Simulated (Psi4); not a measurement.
# GeHF3 (SMILES [F][GeH]([F])[F]): a chain of runs, part 3 of 3

Psi4 1.11. Earlier steps stand in the parts before.

## (6) The doublet anion: a geometry optimisation at UPBE0/def2-SVPD (density fitting) (run 5)

File calc.inp:

```
memory 1600 MB

molecule {
  -1 2
  F     -0.247936    -0.740656     1.493928
  Ge     0.100344    -0.009208    -0.024931
  F     -0.674804     1.527824    -0.012666
  F     -0.726959    -0.947206    -1.206879
  H      1.589744     0.089996    -0.292078
  units angstrom
  symmetry c1
}

set basis def2-SVPD
set reference uks
set geom_maxiter 50

optimize("pbe0")
```

Launch:

```sh
$ psi4 -n 1 calc.inp calc.out
```

calc.out:

```text
Psi4 1.11 release

gradient() will perform analytic gradient computation.

   => Loading Basis Set <=

    Name: DEF2-SVPD
    Role: ORBITAL
    Keyword: BASIS

         ---------------------------------------------------------
                                   SCF
                              UKS Reference
                        1 Threads,   1525 MiB Core
         ---------------------------------------------------------

  ==> Geometry <==

    Molecular point group: c1
    Full point group: C1

    Geometry (in Angstrom), charge = -1, multiplicity = 2:

       Center              X                  Y                   Z               Mass
    ------------   -----------------  -----------------  -----------------  -----------------
         F           -0.078733426387    -0.713136923965     1.470615020530    18.998403162730
         GE           0.269546573613     0.018311076035    -0.048243979470    73.921177761000
         F           -0.505601426387     1.555343076035    -0.035978979470    18.998403162730
         F           -0.557756426387    -0.919686923965    -1.230191979470    18.998403162730
         H            1.758946573613     0.117515076035    -0.315390979470     1.007825032230

  Running in c1 symmetry.

  Rotational constants: A =      0.18930  B =      0.18825  C =      0.11717 [cm^-1]
  Rotational constants: A =   5674.92564  B =   5643.74213  C =   3512.59569 [MHz]
  Nuclear repulsion =  328.821351167705075

  Charge       = -1
  Multiplicity = 2
  Electrons    = 61
  Nalpha       = 31
  Nbeta        = 30

  ==> Algorithm <==

  SCF Algorithm Type is DF.
  DIIS enabled.
  MOM disabled.
  Fractional occupation disabled.
  Guess Type is SAD.
  Energy threshold   = 1.00e-08
  Density threshold  = 1.00e-08
  Integral threshold = 1.00e-12

  ==> Primary Basis <==

  Basis Set: DEF2-SVPD
    Blend: DEF2-SVPD
    Number of shells: 45
    Number of basis functions: 115
    Number of Cartesian functions: 125
    Spherical Harmonics?: true
    Max angular momentum: 2

  ==> DFT Potential <==

   => LibXC <=

    Version 7.1.2

   => Composite Functional: PBE0 <=

    PBE0 Hyb-GGA Exchange-Correlation Functional

    Deriv               =              1
    GGA                 =           TRUE
    Meta                =          FALSE

    Exchange Hybrid     =           TRUE
    MP2 Hybrid          =          FALSE

   => Exchange Functionals <=

    0.7500   Perdew, Burke & Ernzerhof

   => Exact (HF) Exchange <=

    0.2500               HF

   => Correlation Functionals <=

    1.0000   Perdew, Burke & Ernzerhof

   => LibXC Density Thresholds  <==

    XC_HYB_GGA_XC_PBEH:  1.00E-15

   => Molecular Quadrature <=

    Radial Scheme          =       TREUTLER
    Pruning Scheme         =           NONE
    Nuclear Scheme         =       TREUTLER

    Blocking Scheme        =         OCTREE
    BS radius alpha        =              1
    Pruning alpha          =              1
    Radial Points          =             75
    Spherical Points       =            302
    Total Points           =         109764
    Total Blocks           =            885
    Max Points             =            256
    Max Functions          =            113
    Weights Tolerance      =       1.00E-15

   => Loading Basis Set <=

    Name: (DEF2-SVPD AUX)
    Role: JKFIT
    Keyword: DF_BASIS_SCF

  ==> Integral Setup <==

  DFHelper Memory: AOs need 0.056 GiB; user supplied 0.823 GiB.
  SCF_SUBTYPE=INCORE selected. In-core MEM_DF algorithm will be used.
  Using in-core AOs.

  ==> MemDFJK: Density-Fitted J/K Matrices <==

    J tasked:                   Yes
    K tasked:                   Yes
    wK tasked:                   No
    Memory [MiB]:               842
    Algorithm:                 Core
    Schwarz Cutoff:           1E-12
    Mask sparsity (%):       0.9981
    Fitting Condition:        1E-10

   => Auxiliary Basis Set <=

  Basis Set: (DEF2-SVPD AUX)
    Blend: DEF2-UNIVERSAL-JKFIT
    Number of shells: 141
    Number of basis functions: 515
    Number of Cartesian functions: 670
    Spherical Harmonics?: true
    Max angular momentum: 5

  Cached 100.0% of DFT collocation blocks in 0.295 [GiB].

  Minimum eigenvalue in the overlap matrix is 5.5703285949E-04.
  Reciprocal condition number of the overlap matrix is 8.2826422790E-05.
    Using symmetric orthogonalization.

  ==> Pre-Iterations <==

  SCF Guess: Superposition of Atomic Densities via on-the-fly atomic UHF (no occupation information).

   -------------------------
    Irrep   Nso     Nmo
   -------------------------
     A        115     115
   -------------------------
    Total     115     115
   -------------------------

  ==> Iterations <==

                           Total Energy        Delta E     RMS |[F,P]|

[... 4 lines left out ...]
   @DF-UKS iter   4: -2376.18055833160815   -1.35145e-02   5.53945e-04 ADIIS/DIIS
[... 19 lines left out ...]
   @Spin Contamination Metric:   2.129143525E-03
[... 58 lines left out ...]
    VV10 Nonlocal Energy =                  0.0000000000000000
[... 297 lines left out ...]
   @DF-UKS iter   0: -2376.15093921833022   -2.37615e+03   9.62233e-03
[... 11 lines left out ...]
   @DF-UKS iter  12: -2376.21087403024057    3.18323e-12   2.89713e-09 DIIS
[... 29 lines left out ...]
    DFT Exchange-Correlation Energy =     -83.4887758474495740
[... 198 lines left out ...]
    Weights Tolerance      =       1.00E-15
[... 48 lines left out ...]
   @DF-UKS iter  10: -2376.22121304421125   -2.51021e-10   3.77098e-08 DIIS
[... 29 lines left out ...]
    One-Electron Energy =               -3923.8080377332926219
[... 128 lines left out ...]
	   Step    Total Energy     Delta E     Max Force     RMS Force      Max Disp      RMS Disp
[... 107 lines left out ...]
   @DF-UKS iter   8: -2376.22143961497522   -1.69166e-10   6.39866e-08 DIIS
[... 29 lines left out ...]
    One-Electron Energy =               -3921.0502675766065295
[... 128 lines left out ...]
	   Step    Total Energy     Delta E     Max Force     RMS Force      Max Disp      RMS Disp
[... 101 lines left out ...]
   @DF-UKS iter   8: -2376.22188061591760   -3.94493e-09   1.93647e-07 DIIS
[... 29 lines left out ...]
    One-Electron Energy =               -3920.3532861082303498
[... 128 lines left out ...]
	   Step    Total Energy     Delta E     Max Force     RMS Force      Max Disp      RMS Disp
[... 118 lines left out ...]
   @DF-UKS iter   8: -2376.23233256463891   -2.91181e-07   1.06476e-06 DIIS
[... 20 lines left out ...]
    Final Occupation by Irrep:
[... 85 lines left out ...]
    Weights Tolerance      =       1.00E-15
[... 170 lines left out ...]
   @DF-UKS iter   5: -2376.24233283871445   -9.45271e-06   2.00827e-05 DIIS
[... 19 lines left out ...]
   @S^2 Observed:                7.522980676E-01
[... 44 lines left out ...]
 Dipole X            :         -1.3191056            1.3907025            0.0715968
[... 212 lines left out ...]
   @DF-UKS iter   2: -2376.24326505086174   -4.80505e-05   1.31095e-04 ADIIS/DIIS
[... 19 lines left out ...]
   @S^2 Expected:                7.500000000E-01
[... 21 lines left out ...]
    Total Energy =                      -2376.2433520428162410
[... 235 lines left out ...]
   @DF-UKS iter   1: -2376.24337008744942    5.43525e-03   6.26241e-05 DIIS
[... 19 lines left out ...]
   @S^2 Expected:                7.500000000E-01
[... 21 lines left out ...]
    Total Energy =                      -2376.2434066022901789
[... 235 lines left out ...]
   @DF-UKS iter   1: -2376.24342206440497   -3.98367e-03   4.83434e-05 DIIS
[... 42 lines left out ...]
   @DF-UKS iter   0: -2376.24869035898200   -2.37625e+03   8.08891e-04
[... 11 lines left out ...]
  Energy and wave function converged.
[... 29 lines left out ...]
    Empirical Dispersion Energy =           0.0000000000000000
[... 228 lines left out ...]
                           Total Energy        Delta E     RMS |[F,P]|
[... 12 lines left out ...]
   @DF-UKS iter  11: -2376.24949534047619    4.54747e-13   1.58758e-09 DIIS
[... 29 lines left out ...]
    DFT Exchange-Correlation Energy =     -83.4738041687250387
[... 198 lines left out ...]
    Weights Tolerance      =       1.00E-15
[... 42 lines left out ...]
  Energy and wave function converged.
[... 29 lines left out ...]
    Empirical Dispersion Energy =           0.0000000000000000
[... 228 lines left out ...]
                           Total Energy        Delta E     RMS |[F,P]|
[... 12 lines left out ...]
   @DF-UKS iter  11: -2376.24980401317271   -4.54747e-13   4.59477e-09 DIIS
[... 29 lines left out ...]
    DFT Exchange-Correlation Energy =     -83.4748543411933639
[... 198 lines left out ...]
    Weights Tolerance      =       1.00E-15
[... 42 lines left out ...]
  Energy and wave function converged.
[... 29 lines left out ...]
    Empirical Dispersion Energy =           0.0000000000000000
[... 217 lines left out ...]
                           Total Energy        Delta E     RMS |[F,P]|
[... 20 lines left out ...]
   @S^2 Expected:                7.500000000E-01
[... 21 lines left out ...]
    Total Energy =                      -2376.2498226031316335
[... 218 lines left out ...]
   @DF-UKS iter   1: -2376.24982265681092    9.45454e-05   1.15978e-06 DIIS
[... 19 lines left out ...]
   @S   Observed:                5.000000000E-01
[... 38 lines left out ...]
    Final Occupation by Irrep:
              A
    DOCC [    30 ]
    SOCC [     1 ]
    NA   [    31 ]
    NB   [    30 ]

  @DF-UKS Final Energy: -2376.24982267095766

   => Energetics <=

    Nuclear Repulsion Energy =            305.8298623412312622
    One-Electron Energy =               -3936.6389306536357253
    Two-Electron Energy =                1338.0358712302349886
    DFT Exchange-Correlation Energy =     -83.4766255887878685
    Empirical Dispersion Energy =           0.0000000000000000
    VV10 Nonlocal Energy =                  0.0000000000000000
    Total Energy =                      -2376.2498226709576556

  UHF NO Occupations:
  HONO-2 :   29  A 1.9997131
  HONO-1 :   30  A 1.9993585
  HONO-0 :   31  A 1.0000000
  LUNO+0 :   32  A 0.0006415
  LUNO+1 :   33  A 0.0002869
  LUNO+2 :   34  A 0.0001493
  LUNO+3 :   35  A 0.0001033

Computation Completed

Properties will be evaluated at   0.000000,   0.000000,   0.000000 [a0]

Properties computed using the SCF density matrix

 Multipole Moments:

 ------------------------------------------------------------------------------------
     Multipole            Electronic (a.u.)      Nuclear  (a.u.)        Total (a.u.)
 ------------------------------------------------------------------------------------

 L = 1.  Multiply by 2.5417464519 to convert [e a0] to [Debye]
 Dipole X            :         -0.6980047            0.9525849            0.2545802
 Dipole Y            :          0.7061030           -0.4891446            0.2169585
 Dipole Z            :          1.2627520           -1.0077466            0.2550055
 Magnitude           :                                                    0.4206065

 ------------------------------------------------------------------------------------

	total time  =          7 seconds =       0.12 minutes

         ------------------------------------------------------------
                                   SCF GRAD
         ------------------------------------------------------------

  ==> Geometry <==

    Molecular point group: c1
    Full point group: C1

    Geometry (in Angstrom), charge = -1, multiplicity = 2:

       Center              X                  Y                   Z               Mass
    ------------   -----------------  -----------------  -----------------  -----------------
         F            0.254145534180    -1.350675446984     1.326826273208    18.998403162730
         GE           0.120821427931     0.125685179653     0.155096539391    73.921177761000
         F           -0.328016498114     1.737824221369    -0.722582332122    18.998403162730
         F           -0.484425349064    -0.888411920846    -1.201096988623    18.998403162730
         H            1.662467326795     0.230598400141    -0.124688342086     1.007825032230

  Nuclear repulsion =  305.829862341231262

   => Molecular Quadrature <=

    Radial Scheme          =       TREUTLER
    Pruning Scheme         =           NONE
    Nuclear Scheme         =       TREUTLER

    Blocking Scheme        =         OCTREE
    BS radius alpha        =              1
    Pruning alpha          =              1
    Radial Points          =             75
    Spherical Points       =            302
    Total Points           =         109862
    Total Blocks           =            892
    Max Points             =            255
    Max Functions          =            112
    Weights Tolerance      =       1.00E-15

  -Total Gradient:
     Atom            X                  Y                   Z
    ------   -----------------  -----------------  -----------------
       1       -0.000038766179    -0.000031341927    -0.000031272048
       2       -0.000031714265    -0.000037702893    -0.000017626181
       3       -0.000045103129    -0.000004992013    -0.000041144103
       4        0.000014601703    -0.000031644914    -0.000043679472
       5       -0.000008682154     0.000002063667     0.000009348700

	total time  =          3 seconds =       0.05 minutes

    			-----------------------------------------

    			 OPTKING 3.0: for geometry optimizations

    			        with contributions from

    			-----------------------------------------

	                            ===> Fragment 1 <==

	 Z (Atomic Numbers)          Masses                          Geom
	       9.000000            18.998403          0.48026546 -2.55240668  2.50733827
	      32.000000            73.921178          0.22831941  0.23751057  0.29308998
	       9.000000            18.998403         -0.61986135  3.28401183 -1.36548271
	       9.000000            18.998403         -0.91543124 -1.67885522 -2.26974436
	       1.000000             1.007825          3.14160794  0.43576782 -0.23562682

	 - Coordinate -           - BOHR/RAD -       - ANG/DEG -
	 R(1,2)           =         3.570716           1.889541
	 R(2,3)           =         3.570916           1.889648
	 R(2,4)           =         3.398344           1.798326
[... 18 lines of this table left out ...]
	 O(5,2,3,4)       =        -1.311486         -75.142597

	        --- Internal Coordinate Step in ANG or DEG, aJ/ANG or AJ/DEG ---
	-------------------------------------------------------------------------------
	           Coordinate      Previous         Force          Change          New
	           ----------      --------        ------          ------        ------
	               R(1,2)       1.88954       -0.00002       -0.00001       1.88953
	               R(2,3)       1.88965       -0.00021       -0.00009       1.88956
	               R(2,4)       1.79833       -0.00001       -0.00000       1.79833
[... 18 lines of this table left out ...]
	           O(5,2,3,4)     -75.14260       -0.00000       -0.00678     -75.14938
	-------------------------------------------------------------------------------

	                                 ==> Convergence Check <==

	Measures of convergence in internal coordinates in au.

	Criteria marked as inactive (o), active & met (*), and active & unmet ( ).

	----------------------------------------------------------------------------------------------
	   Step    Total Energy     Delta E     Max Force     RMS Force      Max Disp      RMS Disp
	----------------------------------------------------------------------------------------------
	  Convergence Criteria     1.00e-06 *    3.00e-04 *             o    1.20e-03 *             o
	----------------------------------------------------------------------------------------------
	    38   -2376.24982267   -6.78e-08 *    2.61e-05 *    6.98e-06 o    8.49e-04 *    2.63e-04 o  ~
	----------------------------------------------------------------------------------------------

Next Geometry in Ang
	Fragment 1 (Ang)

	    F   0.2542456455  -1.3506206772   1.3268956814
	   Ge   0.1207294364   0.1256580198   0.1550979978
	    F  -0.3279128611   1.7377645197  -0.7225441206
	    F  -0.4844079751  -0.8883674556  -1.2011971178
	    H   1.6623381961   0.2305860266  -0.1246972911

    Final optimized geometry and variables:
    Molecular point group: c1
    Full point group: C1

    Geometry (in Angstrom), charge = -1, multiplicity = 2:

    F            0.254145534180    -1.350675446984     1.326826273208
    GE           0.120821427931     0.125685179653     0.155096539391
    F           -0.328016498114     1.737824221369    -0.722582332122
    F           -0.484425349064    -0.888411920846    -1.201096988623
    H            1.662467326795     0.230598400141    -0.124688342086

    Psi4 run time: 0:07:56.67

[set-up sections that repeat, and orbital energies of the middle runs, are left out above]
```

The script printed:

```text
Optimizer: Optimization complete!
```

It took 8 min on 1 thread of Intel Xeon Platinum 8259CL at 2.50GHz (Skylake/Cascade Lake), shared host; peak memory 0.68 GiB.

Step by step:

| step | energy from the first frame kept (eV) | largest force (eV/Å) |
| --- | --- | --- |
| 0 | 0.0000 | 2.8799 |
| 2 | -1.0666 | 0.2670 |
| 4 | -1.0847 | 0.1979 |
| 6 | -1.6413 | 0.7483 |
| 8 | -1.6705 | 0.2102 |
| 10 | -1.6719 | 0.1175 |
| 12 | -1.6728 | 0.0107 |
| 14 | -1.6736 | 0.0203 |
| 16 | -1.6732 | 0.1415 |
| 18 | -1.6750 | 0.0455 |
| 20 | -1.6750 | 0.0800 |
| 22 | -1.6894 | 0.8914 |
| 24 | -1.2059 | 2.7157 |
| 26 | -1.7251 | 1.6383 |
| 28 | -1.7715 | 1.0449 |
| 30 | -1.8275 | 0.3370 |
| 32 | -1.8362 | 0.1411 |
| 34 | -1.8446 | 0.0941 |
| 36 | -1.8451 | 0.0106 |
| 37 | -1.8451 | 0.0032 |

After the run. Bond lengths: F1–Ge2 1.890 Å, Ge2–F3 1.890 Å, Ge2–F4 1.798 Å, Ge2–H5 1.570 Å. Angles: F1–Ge2–F3 166.3°, F1–Ge2–F4 92.9°, F3–Ge2–F4 92.9°, F1–Ge2–H5 95.4°, F3–Ge2–H5 95.4°, F4–Ge2–H5 103.5°.

## (7) Results

This closing draws on all 3 parts.

| quantity | value |
| --- | --- |
| run 1, PBE0/def2-SVPD: total energy at the end | -2376.22137 Eh |
| run 1, PBE0/def2-SVPD: dipole moment | 2.70 D |
| run 1, PBE0/def2-SVPD: HOMO energy | -11.57 eV |
| run 1, PBE0/def2-SVPD: LUMO energy | -0.88 eV |
| run 1, PBE0/def2-SVPD: HOMO–LUMO gap | 10.69 eV |
| doublet cation, run 2: total energy | -2375.70283 Eh |
| doublet cation, run 2: HOMO energy (highest over α and β) | -19.01 eV |
| doublet cation, run 2: LUMO energy (lowest over α and β) | -16.63 eV |
| doublet cation, run 2: ⟨S²⟩ | 0.763 |
| doublet cation, run 3: total energy at the end | -2375.73051 Eh |
| doublet cation, run 3: HOMO energy (highest over α and β) | -18.75 eV |
| doublet cation, run 3: LUMO energy (lowest over α and β) | -13.50 eV |
| doublet cation, run 3: ⟨S²⟩ | 0.754 |
| doublet anion, run 4: total energy | -2376.18202 Eh |
| doublet anion, run 4: HOMO energy (highest over α and β) | 2.86 eV |
| doublet anion, run 4: LUMO energy (lowest over α and β) | 4.62 eV |
| doublet anion, run 4: ⟨S²⟩ | 0.752 |
| doublet anion, run 5: total energy at the end | -2376.24982 Eh |
| doublet anion, run 5: HOMO energy (highest over α and β) | -0.77 eV |
| doublet anion, run 5: LUMO energy (lowest over α and β) | 2.61 eV |
| doublet anion, run 5: ⟨S²⟩ | 0.752 |
| adiabatic electron affinity (to the doublet anion, no zero-point term) | 0.774 eV |
| adiabatic ionisation energy (to the doublet cation, no zero-point term) | 13.357 eV |

In words: The adiabatic electron affinity (to the doublet anion, no zero-point term) is 0.77 eV (74.7 kJ/mol). The adiabatic ionisation energy (to the doublet cation, no zero-point term) is 13.36 eV (1289 kJ/mol). The optimisation (run 1, PBE0/def2-SVPD) took 20 steps and changed the energy by -0.011 eV. The optimisation (doublet cation, run 3) took 20 steps and changed the energy by -0.753 eV. The HOMO (doublet anion, run 4) lies at positive energy, 2.86 eV; only total energies tell whether the electron is bound. The optimisation (doublet anion, run 5) took 38 steps and changed the energy by -1.845 eV.
